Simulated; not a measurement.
Input of a run:

File input.yaml:

```yaml
crystal:
  lattice:
    - [4.102696, 0.0, 0.0]
    - [0.0, 4.102696, 0.0]
    - [0.0, 0.0, 3.9449]
  atoms:
    - { symbol: Sc, position: [0.5, 0.5, 0.5] }
    - { symbol: Eu, position: [0.0, 0.0, 0.0], spin: 7.0 }
hamiltonian:
  xc: pbe
  pseudopotentials: { kind: paw }
magnetization:
  spin_polarized: true
kpoints:
  mp_grid: { grid: [5, 5, 5] }
scf:
  occupations: { method: fermi_dirac, width: 0.05 }
output:
  forces: true
  stress: true
  eigenvalues: true
  write_density: true
  write_potential: true
  elf: true
  volumetric_format: npy
relax:
  f_tol: 0.01
  max_steps: 40
```

Potentials or basis: built-in PAW.

The run is started by

```bash
$ dft run input.yaml --threads 2 --pin off --max-ram 5632MiB --backend cpu --events-out ev --progress --plain --runs-dir out
```

(1) Estimate the site moments.

(2) Predict the net moment.

(3) What does it give for the absolute moment?

Answers

(1) Sc -0.02; Eu +6.79 μB.

(2) 6.94 μB per cell.

(3) 7.09 μB per cell.

Caveat: the relaxation stopped at its first step, so nothing moved; spin-orbit coupling is left out, which moves the levels of the heavy elements; without U or exact exchange the f levels are misplaced, which can close gaps and shift moments and volumes.

Time and hardware: the PBE relaxation behind this (2 atoms in its input) took 4 s (wall time) on 2 threads of Arm Neoverse V2, with a peak memory of 0.37 GiB. The host was shared, so the time is rough. The program was a development build.
